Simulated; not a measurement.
# Er2O: one candidate of a structure search, part 2 of 2

Where does this trial cell of Er2O go when cell and atoms are let free?

DFT PBE, scalar-relativistic, plane waves, PAW; 4f electrons in the core of a trivalent norm-conserving potential. Earlier steps stand in the parts before.

**4. Coarse relaxation, continued**

The end of the coarse run is made exact in the group found at a tolerance of 0.06 Å and reduced to its primitive cell.

Contents of input.yaml:

```yaml
crystal:
  lattice:
    - [4.2498244786, 0.0, 0.0]
    - [0.0, 4.2498244786, 0.0]
    - [0.0, 0.0, 2.9206904842]
  atoms:
    - { symbol: Er, position: [0.5, 0.0, 0.0] }
    - { symbol: Er, position: [0.0, 0.5, 0.0] }
    - { symbol: O, position: [0.5, 0.5, 0.5] }
basis:
  ecutwfc: 770
kpoints:
  mp_grid: { grid: [4, 4, 6] }
hamiltonian:
  xc: pbe
  pseudopotentials:
    kind: paw
    paw: { Er: "pseudopotentials/pbe/nc/lanthanide_3plus/Er.nc.paw" }
scf:
  occupations: { method: gaussian, width: 0.1 }
  lower_state_search: "off"
output:
  forces: true
  stress: true
  eigenvalues: true
relax:
  adjacent_minimum: "off"
  f_tol: 0.04
  max_steps: 70
  cell: { stress_tol: 0.4 }
```

Run with:

```bash
$ dft run input.yaml --threads 1 --pin off --max-ram 2560MiB --backend cpu --events-out ev --progress --plain --runs-dir out
```

Log (excerpt; [...] marks lines left out):

```text
[...]
relax step   6: F+E_penalty+E_count = -3024.71794615 eV  Δ(F+E_penalty+E_count) = -1.073e-4 eV  max|allowed force component| = 3.997e-29 eV/Å  Δτ_max = 0.0000 Å  P = +0.013 GPa  Ω = 53.462 Å³  stress off target by 9.64e-2 GPa  SCF on the basis re-selected at this cell (its energy is not [...]
SCF converged after 7 iterations
Free energy (F): -3024.717946 eV
[...]
E sigma→0 (E₀):  -3024.710251 eV
Entropy (-TS):   -0.015390 eV (-5.130 meV/atom)
Fermi energy:    13.840439 eV
[...]
--- Forces (eV/Å), atoms counted from 1 ---
  atom   1  Er    -0.00000000     0.00000000     0.00000000
  atom   2  Er     0.00000000     0.00000000     0.00000000
  atom   3  O      0.00000000     0.00000000     0.00000000
[...]
--- Stress (GPa, compression-positive) ---
        0.067994       0.000000       0.000000
        0.000000       0.067994       0.000000
        0.000000       0.000000      -0.096359
  P = ⅓ Tr σ = 0.0132 GPa (0.132 kbar)
--- Band table (eV; the first three rows and the last of 24) ---
  k-point 0: bands = ["-37.3855", "-37.1720", "-11.8255", "-11.8255", "-10.6966", "-10.6458", "-10.6458", "-10.4361", "-6.0822", "8.8502", "8.8502", "9.2321", "9.7232", "12.3439", "12.3820", "13.4344", "14.2937", "17.6406"]
[...]
--- Relaxed structure (5 steps of the walk, 5 accepted, 1 SCFs on fresh bases) ---
  F+E_penalty+E_count = -3024.71794615 eV   max|allowed force component| = 3.997e-29 eV/Å   (the final SCF, on the basis selected at the relaxed cell)
  cell:  # Å, volume = 53.4620 Å³
    - [4.224285348678242, 3.2736096884109194e-34, 0.0]
    - [3.2736096884109194e-34, 4.224285348678242, 0.0]
    - [0.0, 0.0, 2.9959792895365878]
  atoms:
    - { symbol: Er, position: [0.49999999999999994, -9.920660079444462e-37, 0.0] }
    - { symbol: Er, position: [-1.2539124263981817e-36, 0.49999999999999994, 0.0] }
    - { symbol: O, position: [0.49999999999999994, 0.49999999999999994, 0.49999999999999994] }
```

Run time: 25 s. Hardware: 1 thread of Intel Xeon at 2.70GHz, shared host; peak memory 0.37 GiB.

**5. Relaxation on the finer mesh**

The end of the coarse run is made exact in the group found at a tolerance of 0.06 Å and reduced to its primitive cell.

Contents of input.yaml:

```yaml
crystal:
  lattice:
    - [4.2242853487, 0.0, 0.0]
    - [0.0, 4.2242853487, 0.0]
    - [0.0, 0.0, 2.9959792895]
  atoms:
    - { symbol: Er, position: [0.5, 0.0, 0.0] }
    - { symbol: Er, position: [0.0, 0.5, 0.0] }
    - { symbol: O, position: [0.5, 0.5, 0.5] }
basis:
  ecutwfc: 770
kpoints:
  mp_grid: { grid: [12, 12, 16] }
hamiltonian:
  xc: pbe
  pseudopotentials:
    kind: paw
    paw: { Er: "pseudopotentials/pbe/nc/lanthanide_3plus/Er.nc.paw" }
scf:
  occupations: { method: gaussian, width: 0.1 }
output:
  forces: true
  stress: true
  eigenvalues: true
relax:
  adjacent_minimum: "off"
  f_tol: 0.01
  max_steps: 80
  cell: { stress_tol: 0.05 }
```

Run with:

```bash
$ dft run input.yaml --threads 1 --pin off --max-ram 2560MiB --backend cpu --events-out ev --progress --plain --runs-dir out
```

Log (excerpt; [...] marks lines left out):

```text
Warning: RAYON_NUM_THREADS=1 ignored (pool sized by the plan → 1); use --threads N
Er: read from a norm-conserving record beside PAW files; such a site has no one-centre terms, and under a hybrid no exact exchange with its core (scaled_semilocal), whatever hamiltonian.pseudopotentials.frozen_core_exchange says
[...]
[... 4 set-up lines as earlier in the session ...]
[...]
Crystal: 3 atoms, lattice volume = 53.462 Å³
Basis set: ecut = 770 eV, 2617 PW (Γ), exchange–correlation on 80×80×60 points (8 copies of the dense FFT grid, shifted against one another)
Bands: 18, of which v1, the nominal top of the filled ones, is band 14 counted from 1 (13 counted from 0)
[... 1 set-up line as earlier in the session ...]
[...]
       -0.002667       0.000000       0.000000
        0.000000      -0.002667       0.000000
        0.000000       0.000000       0.009486
  P = ⅓ Tr σ = 0.0014 GPa (0.014 kbar)
--- Band table (eV; the first three rows and the last of 252) ---
  k-point 0: bands = ["-37.4047", "-37.1898", "-11.8369", "-11.8369", "-10.7473", "-10.6494", "-10.6494", "-10.4847", "-6.1141", "8.8147", "8.8147", "9.2394", "9.6754", "12.3166", "12.3821", "13.4067", "14.2559", "17.5798"]
[...]
--- Relaxed structure (3 steps of the walk, 2 accepted, 1 SCFs on fresh bases) ---
  F+E_penalty+E_count = -3024.75244720 eV   max|allowed force component| = 2.156e-29 eV/Å   (the final SCF, on the basis selected at the relaxed cell)
  cell:  # Å, volume = 53.5147 Å³
    - [4.221168844787987, 2.6995330281492086e-35, 0.0]
    - [2.6995330281492086e-35, 4.221168844787987, 0.0]
    - [0.0, 0.0, 3.003362911443038]
  atoms:
    - { symbol: Er, position: [0.49999999999999994, -3.014597992966665e-39, 0.0] }
    - { symbol: Er, position: [-7.420548905763224e-39, 0.49999999999999994, 0.0] }
    - { symbol: O, position: [0.49999999999999994, 0.49999999999999994, 0.5] }
```

Run time: 2.1 min. Hardware: 1 thread of Intel Xeon at 2.70GHz, shared host; peak memory 0.75 GiB.

Relaxation path:

```csv
step,energy from step 1 (eV/cell),largest force component (eV/Å),pressure (GPa),volume (Å³)
1,0.0000,0.0000,0.09,53.46
2,0.0000,0.0000,-0.07,53.56
3,-0.0002,0.0000,0.00,53.51
4,-0.0002,0.0000,0.00,53.51
```

Step 1 is the start. Step 4 repeats the geometry before it on a plane-wave basis chosen anew for that cell, so its energy need not be comparable with the rows above. Step 2 was tried and not accepted.

|  | before | after | change |
| --- | --- | --- | --- |
| a (Å) | 4.224 | 4.221 | -0.1 % |
| b (Å) | 4.224 | 4.221 | -0.1 % |
| c (Å) | 2.996 | 3.003 | +0.2 % |
| volume (Å³/atom) | 17.82 | 17.84 | +0.1 % |
| shortest distance (Å) | 2.589 | 2.590 | 0.0 % |
| space group (0.01 Å) | P4/mmm | P4/mmm | same |

Forces and stress were held to the start's 16 operations: a distortion of lower symmetry was not tested.

**6. Changed: n_extra_bands 8**

Contents of input.yaml:

```yaml
crystal:
  lattice:
    - [4.2211688448, 0.0, 0.0]
    - [0.0, 4.2211688448, 0.0]
    - [0.0, 0.0, 3.0033629114]
  atoms:
    - { symbol: Er, position: [0.5, 0.0, 0.0] }
    - { symbol: Er, position: [0.0, 0.5, 0.0] }
    - { symbol: O, position: [0.5, 0.5, 0.5] }
basis:
  ecutwfc: 770
kpoints:
  mp_grid: { grid: [12, 12, 16] }
hamiltonian:
  xc: pbe
  pseudopotentials:
    kind: paw
    paw: { Er: "pseudopotentials/pbe/nc/lanthanide_3plus/Er.nc.paw" }
scf:
  occupations: { method: gaussian, width: 0.1 }
  n_extra_bands: 8
output:
  forces: true
  eigenvalues: true
  stress: true
```

Run with:

```bash
$ dft run input.yaml --threads 1 --pin off --max-ram 2560MiB --backend cpu --events-out ev --progress --plain --runs-dir out
```

Log (excerpt; [...] marks lines left out):

```text
Warning: RAYON_NUM_THREADS=1 ignored (pool sized by the plan → 1); use --threads N
Er: read from a norm-conserving record beside PAW files; such a site has no one-centre terms, and under a hybrid no exact exchange with its core (scaled_semilocal), whatever hamiltonian.pseudopotentials.frozen_core_exchange says
scf.n_extra_bands = 8 over 14 filled bands (N_el = 28.0): the run solves 22 bands
[...]
[... 4 set-up lines as earlier in the session ...]
[...]
Crystal: 3 atoms, lattice volume = 53.515 Å³
Basis set: ecut = 770 eV, 2633 PW (Γ), exchange–correlation on 80×80×60 points (8 copies of the dense FFT grid, shifted against one another)
Bands: 22, of which v1, the nominal top of the filled ones, is band 14 counted from 1 (13 counted from 0)
[...]
k-points: 252 of 2304
[...]
SCF iter   1: F=—  HF=-3028.415632 eV  |F-HF|=—  |Δ(HF+E_count)|=         —  Δρ=1.76e-1  dr2=2.16e1  ethr=3.10e-3  ⟨swp⟩=5.1  Hψ=25168  notcnv=0  defer=34
[...]
SCF iter   8: F=-3024.752447 eV  HF=-3024.752447 eV  |F-HF|=1.21e-8  |Δ(HF+E_count)|=   1.15e-7  Δρ=8.54e-6  dr2=3.06e-8  ethr=3.57e-10  ⟨swp⟩=12.6  Hψ=31594  notcnv=0
[...]
SCF converged after 8 iterations
Free energy (F): -3024.752447 eV
[...]
E sigma→0 (E₀):  -3024.746060 eV
Entropy (-TS):   -0.012775 eV (-4.258 meV/atom)
Fermi energy:    13.767406 eV
[...]
--- Forces (eV/Å), atoms counted from 1 ---
  atom   1  Er    -0.00000000    -0.00000000    -0.00000000
  atom   2  Er     0.00000000     0.00000000     0.00000000
  atom   3  O     -0.00000000    -0.00000000    -0.00000000
[...]
--- Stress (GPa, compression-positive) ---
       -0.002966       0.000000       0.000000
        0.000000      -0.002966       0.000000
        0.000000       0.000000       0.010399
  P = ⅓ Tr σ = 0.0015 GPa (0.015 kbar)
--- Band table (eV; the first three rows and the last of 252) ---
[... band rows left out ...]
[...]
```

It took 33 s on 1 thread of Intel Xeon at 2.70GHz, shared host; peak memory 0.76 GiB.

| run | ending | energy change | pressure (GPa) | gap (eV) | force (eV/Å) | cycles | time |
| --- | --- | --- | --- | --- | --- | --- | --- |
| step 5 | converged | 0 | 0.0 | 0.00 | 0.00 | - | 2.1 min |
| variant | converged | 0.0 meV/atom | 0.0 | 0.00 | 0.00 | 8 | 33 s |

The changed band count doesn't alter the result here (within 0.5 meV/atom).

**7. What came out**

This closing draws on all 2 parts. Changes of volume or cell count from the first structure of part 1.

| quantity | value |
| --- | --- |
| symmetry at the end (tolerance 0.05 Å) | space group P4/mmm (No. 123) |
| conventional cell | a = 4.221 Å, b = 4.221 Å, c = 3.003 Å, α = 90.00°, β = 90.00°, γ = 90.00° |
| volume | 17.84 Å³/atom |
| energy over the elements (uncorrected; H, N, O, F and Cl as molecules) | -0.99 eV/atom |
| gap on the mesh | none (metal) |

The space group P4/mmm (No. 123) is kept, and the volume per atom shrinks by 18.8 % from the first guess. A negative formation energy is needed for stability but isn't enough; other structures and compounds were not set against it here. No finished test with a distortion of lower symmetry is shown, so the end may be a saddle point. Spin-orbit coupling is left out for Er. The lanthanide's 4f electrons sit in the core of its potential, so it is trivalent by construction and shows no f bands or moments.

